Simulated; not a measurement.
# A Ag vacancy in chalcopyrite AgGaS2, 63 atoms, charge −1

How high is the barrier for this jump? The start is relaxed, a band joins it to the far end, and PBEsol and HSE06 are the levels used.

Method: density functional theory, PAW datasets, plane waves.

### Step 1. The starting cell

63 atoms (15 Ag, 16 Ga, 32 S); a = 11.304 Å, b = 11.304 Å, c = 10.496 Å, α = 90.00°, β = 90.00°, γ = 90.00°. All atoms were shaken off their sites by about 0.02 Å along each axis. Defect site 1: (0.500, 0.250, 0.250).

The runs, in order: (2) PBEsol relaxation at the single k point (¼, ¼, ¼), on 1 × NVIDIA GB200 with 8 threads of Arm Neoverse-V2; (3) HSE06 single point at the single k point (¼, ¼, ¼), on 1 × NVIDIA GB200 with 8 threads of Arm Neoverse-V2; (4) PBEsol band at the single k point (¼, ¼, ¼), on 1 × NVIDIA GB200 with 8 threads of Arm Neoverse-V2; (5) HSE06 single point at the single k point (¼, ¼, ¼), on 1 × NVIDIA GB200 with 8 threads of Arm Neoverse-V2.

### Step 2. Relaxation of the positions (PBEsol)

in.yaml reads:

```yaml
crystal:
  lattice:
    - [11.304185, 0.000002, -0.000026]
    - [0.000002, 11.304185, -0.000026]
    - [-0.000023, -0.000023, 10.495578]
  atoms:
    - { symbol: Ag, position: [0.996475, 0.000124, 0.999134] }
    - { symbol: Ag, position: [0.999745, 0.497499, 0.999561] }
    - { symbol: Ag, position: [0.500264, 0.999252, 0.001366] }
    - { symbol: Ag, position: [0.504862, 0.497819, 0.001556] }
    - { symbol: Ag, position: [0.000633, 0.247954, 0.249104] }
    - { symbol: Ag, position: [0.001998, 0.751735, 0.252823] }
    - { symbol: Ag, position: [0.499299, 0.751910, 0.248420] }
    - { symbol: Ag, position: [0.250900, 0.999420, 0.747822] }
    - { symbol: Ag, position: [0.245791, 0.502070, 0.750308] }
    - { symbol: Ag, position: [0.751079, 0.002225, 0.750986] }
    - { symbol: Ag, position: [0.751752, 0.500651, 0.748629] }
    - { symbol: Ag, position: [0.250285, 0.249799, 0.498114] }
    - { symbol: Ag, position: [0.249768, 0.748951, 0.495986] }
    - { symbol: Ag, position: [0.752154, 0.249405, 0.501150] }
    - { symbol: Ag, position: [0.750606, 0.752203, 0.499634] }
    - { symbol: Ga, position: [0.003817, 0.002810, 0.500960] }
    - { symbol: Ga, position: [0.000458, 0.497916, 0.501871] }
    - { symbol: Ga, position: [0.498327, 0.000317, 0.501993] }
    - { symbol: Ga, position: [0.499282, 0.499951, 0.498604] }
    - { symbol: Ga, position: [0.247808, 0.999269, 0.249227] }
    - { symbol: Ga, position: [0.249355, 0.500489, 0.252445] }
    - { symbol: Ga, position: [0.750852, 0.999426, 0.252158] }
    - { symbol: Ga, position: [0.751021, 0.500627, 0.249593] }
    - { symbol: Ga, position: [0.252454, 0.254135, 0.998466] }
    - { symbol: Ga, position: [0.249028, 0.749764, 0.002841] }
    - { symbol: Ga, position: [0.747209, 0.248618, 0.002716] }
    - { symbol: Ga, position: [0.749613, 0.751102, 0.005225] }
    - { symbol: Ga, position: [0.001591, 0.247519, 0.750903] }
    - { symbol: Ga, position: [0.000924, 0.755003, 0.751265] }
    - { symbol: Ga, position: [0.499010, 0.247867, 0.749858] }
    - { symbol: Ga, position: [0.502496, 0.751215, 0.751994] }
    - { symbol: S, position: [0.141951, 0.122115, 0.121158] }
    - { symbol: S, position: [0.140452, 0.624224, 0.127511] }
    - { symbol: S, position: [0.641300, 0.126387, 0.121653] }
    - { symbol: S, position: [0.639698, 0.625194, 0.121292] }
    - { symbol: S, position: [0.111402, 0.125759, 0.626370] }
    - { symbol: S, position: [0.108732, 0.623393, 0.627046] }
    - { symbol: S, position: [0.607514, 0.127923, 0.624785] }
    - { symbol: S, position: [0.607363, 0.623848, 0.625795] }
    - { symbol: S, position: [0.360505, 0.374495, 0.125430] }
    - { symbol: S, position: [0.357621, 0.873564, 0.124359] }
    - { symbol: S, position: [0.859394, 0.375008, 0.126091] }
    - { symbol: S, position: [0.860162, 0.872655, 0.125676] }
    - { symbol: S, position: [0.373216, 0.107542, 0.374851] }
    - { symbol: S, position: [0.373823, 0.608920, 0.377635] }
    - { symbol: S, position: [0.874303, 0.108841, 0.373904] }
    - { symbol: S, position: [0.875748, 0.607844, 0.376050] }
    - { symbol: S, position: [0.124285, 0.387541, 0.374359] }
    - { symbol: S, position: [0.122229, 0.888937, 0.375717] }
    - { symbol: S, position: [0.624009, 0.388954, 0.372970] }
    - { symbol: S, position: [0.625557, 0.888559, 0.374859] }
    - { symbol: S, position: [0.124358, 0.359366, 0.876647] }
    - { symbol: S, position: [0.125107, 0.858582, 0.876776] }
    - { symbol: S, position: [0.624423, 0.359764, 0.875453] }
    - { symbol: S, position: [0.628014, 0.860189, 0.875667] }
    - { symbol: S, position: [0.391505, 0.377251, 0.626058] }
    - { symbol: S, position: [0.390594, 0.875208, 0.625826] }
    - { symbol: S, position: [0.893557, 0.373623, 0.629086] }
    - { symbol: S, position: [0.889920, 0.875479, 0.624922] }
    - { symbol: S, position: [0.374198, 0.141218, 0.877032] }
    - { symbol: S, position: [0.375767, 0.641045, 0.873657] }
    - { symbol: S, position: [0.878521, 0.139704, 0.873620] }
    - { symbol: S, position: [0.875400, 0.637207, 0.876795] }
  symmetry: { detect: false }
kpoints:
  mp_grid: { grid: [1, 1, 1], shift: [0.25, 0.25, 0.25] }
hamiltonian:
  xc: pbesol
total_charge: -1
scf:
  occupations: { method: fermi_dirac, width: 0.01 }
relax:
  f_tol: 0.03
  max_steps: 80
  escape_saddle: false
  adjacent_minimum: "off"
output:
  forces: true
  eigenvalues: true
  populations: true
  charged_corrections: { epsilon: 9 }
```

Started as:

```bash
$ dft run in.yaml --threads 8 --pin off --max-ram 118750MiB --runs-dir r --events-out ev --progress --plain --backend cuda --devices 0, --max-vram 170GiB
```

The log of this run was not kept. Its report gave:

```tsv
item	value
plane waves	26175
k points	1
bands	412
electrons	686
SCF iterations of the last step	7
free energy (eV)	-201066.7123
E at zero smearing (eV)	-201066.7123
Fermi energy (eV)	8.082
largest force (eV/Å)	0.011 on atom 47
monopole term (eV)	0.205
```

Wall time 5 s (1 × NVIDIA GB200 with 8 threads of Arm Neoverse-V2, shared host); peak host memory 2 GiB.

Recorded steps of the relaxation:

```tsv
accepted step	energy change (eV)	largest force component (eV/Å)	SCF cycles
1	0.000	0.769	7
2	-0.371	0.339	6
3	-0.466	0.070	6
4	-0.474	0.062	8
5	-0.479	0.009	7
```

Largest shifts, less the median shift:

```tsv
atom	shift (Å)	dx	dy	dz
S34	0.206	-0.046	0.097	0.176
S50	0.176	-0.118	-0.047	-0.122
S44	0.170	0.112	0.060	-0.113
S40	0.162	0.032	-0.095	0.128
Ag14	0.156	-0.102	0.101	-0.059
Ag3	0.148	0.079	0.092	0.085
Ag4	0.140	-0.105	-0.046	0.081
Ag12	0.104	0.083	-0.060	-0.021
```

The shell about the vacant site (Å):

```tsv
atom	before (Å)	after (Å)	own shift (Å)
S50	2.469	2.306	0.180
S34	2.514	2.345	0.199
S40	2.485	2.346	0.159
S44	2.523	2.359	0.176
Ag3	3.853	3.736	0.144
Ag4	3.828	3.742	0.135
Ag12	3.841	3.760	0.109
Ag14	3.882	3.765	0.155
```

Spacing of the frontier levels at the single k point (¼, ¼, ¼): 1.96 eV (7.105 to 9.060 eV).

### Step 3. Single point with HSE06

in.yaml reads:

```yaml
crystal:
  lattice:
    - [11.304185, 0.000002, -0.000026]
    - [0.000002, 11.304185, -0.000026]
    - [-0.000023, -0.000023, 10.495578]
  atoms:
    - { symbol: Ag, position: [0.001194, 0.999727, 0.001562] }
    - { symbol: Ag, position: [0.001693, 0.500827, 0.001538] }
    - { symbol: Ag, position: [0.507501, 0.007130, 0.008746] }
    - { symbol: Ag, position: [0.495835, 0.493562, 0.008603] }
    - { symbol: Ag, position: [0.000450, 0.250375, 0.253225] }
    - { symbol: Ag, position: [0.999953, 0.750311, 0.251678] }
    - { symbol: Ag, position: [0.500377, 0.750596, 0.251204] }
    - { symbol: Ag, position: [0.251514, 0.002736, 0.752123] }
    - { symbol: Ag, position: [0.252719, 0.500480, 0.751707] }
    - { symbol: Ag, position: [0.748515, 0.001116, 0.751743] }
    - { symbol: Ag, position: [0.750312, 0.499069, 0.751581] }
    - { symbol: Ag, position: [0.257832, 0.244291, 0.495461] }
    - { symbol: Ag, position: [0.249962, 0.751172, 0.502362] }
    - { symbol: Ag, position: [0.743357, 0.258129, 0.494811] }
    - { symbol: Ag, position: [0.751563, 0.750043, 0.502081] }
    - { symbol: Ga, position: [0.999720, 0.001290, 0.499377] }
    - { symbol: Ga, position: [0.999886, 0.498447, 0.498957] }
    - { symbol: Ga, position: [0.497546, 0.002044, 0.494933] }
    - { symbol: Ga, position: [0.502332, 0.496765, 0.493967] }
    - { symbol: Ga, position: [0.252808, 0.002180, 0.252279] }
    - { symbol: Ga, position: [0.252896, 0.497223, 0.247520] }
    - { symbol: Ga, position: [0.747851, 0.002445, 0.247492] }
    - { symbol: Ga, position: [0.746765, 0.495790, 0.251944] }
    - { symbol: Ga, position: [0.252517, 0.252805, 0.004827] }
    - { symbol: Ga, position: [0.251357, 0.750104, 0.000361] }
    - { symbol: Ga, position: [0.748023, 0.247451, 0.004341] }
    - { symbol: Ga, position: [0.748619, 0.749710, 0.000431] }
    - { symbol: Ga, position: [0.000233, 0.249347, 0.750455] }
    - { symbol: Ga, position: [0.000166, 0.749553, 0.749796] }
    - { symbol: Ga, position: [0.500312, 0.249414, 0.749608] }
    - { symbol: Ga, position: [0.500250, 0.749267, 0.748772] }
    - { symbol: S, position: [0.140564, 0.124248, 0.125279] }
    - { symbol: S, position: [0.141796, 0.624976, 0.125733] }
    - { symbol: S, position: [0.637476, 0.134756, 0.137765] }
    - { symbol: S, position: [0.640362, 0.623388, 0.124418] }
    - { symbol: S, position: [0.110150, 0.125590, 0.623626] }
    - { symbol: S, position: [0.108444, 0.623167, 0.625191] }
    - { symbol: S, position: [0.608570, 0.124364, 0.622981] }
    - { symbol: S, position: [0.608440, 0.622642, 0.623334] }
    - { symbol: S, position: [0.363595, 0.365887, 0.136940] }
    - { symbol: S, position: [0.359709, 0.875938, 0.123685] }
    - { symbol: S, position: [0.859841, 0.375023, 0.124346] }
    - { symbol: S, position: [0.858105, 0.874435, 0.124959] }
    - { symbol: S, position: [0.383368, 0.112622, 0.363381] }
    - { symbol: S, position: [0.373181, 0.609339, 0.375508] }
    - { symbol: S, position: [0.872567, 0.109355, 0.376521] }
    - { symbol: S, position: [0.873470, 0.606787, 0.374342] }
    - { symbol: S, position: [0.126816, 0.390014, 0.376351] }
    - { symbol: S, position: [0.124906, 0.891581, 0.374900] }
    - { symbol: S, position: [0.613816, 0.384549, 0.360633] }
    - { symbol: S, position: [0.626184, 0.890079, 0.375404] }
    - { symbol: S, position: [0.125673, 0.358323, 0.875322] }
    - { symbol: S, position: [0.125483, 0.858338, 0.874182] }
    - { symbol: S, position: [0.624671, 0.357895, 0.875980] }
    - { symbol: S, position: [0.622824, 0.859410, 0.876192] }
    - { symbol: S, position: [0.391463, 0.374670, 0.623820] }
    - { symbol: S, position: [0.391156, 0.875903, 0.624797] }
    - { symbol: S, position: [0.889910, 0.372996, 0.623673] }
    - { symbol: S, position: [0.891152, 0.875636, 0.625883] }
    - { symbol: S, position: [0.375812, 0.141286, 0.877339] }
    - { symbol: S, position: [0.377056, 0.639548, 0.876895] }
    - { symbol: S, position: [0.874385, 0.140453, 0.875911] }
    - { symbol: S, position: [0.874480, 0.640791, 0.874988] }
  symmetry: { detect: false }
kpoints:
  mp_grid: { grid: [1, 1, 1], shift: [0.25, 0.25, 0.25] }
hamiltonian:
  xc: hse06
total_charge: -1
scf:
  occupations: { method: fermi_dirac, width: 0.01 }
output:
  forces: true
  eigenvalues: true
  populations: true
  charged_corrections: { epsilon: 9 }
  eigenstates: { kpoints: [[0.25, 0.25, 0.25]], e_range: [-6.0, 6.0], localisation: true }
```

Started as:

```bash
$ dft run in.yaml --threads 8 --pin off --max-ram 118750MiB --runs-dir r --events-out ev --progress --plain --backend cuda --devices 0, --max-vram 170GiB
```

Only the run's report was kept, not its log:

```tsv
item	value
plane waves	26175
k points	1
bands	412
electrons	686
SCF iterations	20
outer exchange loops	3
free energy (eV)	-203355.2864
E at zero smearing (eV)	-203355.2864
Fermi energy (eV)	8.077
largest force (eV/Å)	0.398 on atom 33
monopole term (eV)	0.205
```

It took 28 s on 1 × NVIDIA GB200 with 8 threads of Arm Neoverse-V2, shared host; peak host memory 4.4 GiB.

At the single k point (¼, ¼, ¼) the filled levels end at 6.487 eV and the empty ones begin at 9.666 eV, a spacing of 3.18 eV.

Frontier states and how far they spread:

```tsv
level (eV)	spin	filling	atoms sharing it	main element	its share	largest atom
-0.34	both	2.00	45.6	S	0.62	–
-0.25	both	2.00	39.4	S	0.64	–
-0.23	both	2.00	47.7	S	0.63	–
-0.19	both	2.00	36.6	S	0.61	–
-0.17	both	2.00	28.7	S	0.62	–
-0.15	both	2.00	30.8	S	0.63	–
0.00	both	2.00	50.6	S	0.65	–
3.18	both	0.00	61.5	S	0.50	–
```

The largest force by HSE06 is 0.40 eV/Å, on S33: the geometry is not this level's minimum.

[end of part 1 of 2]
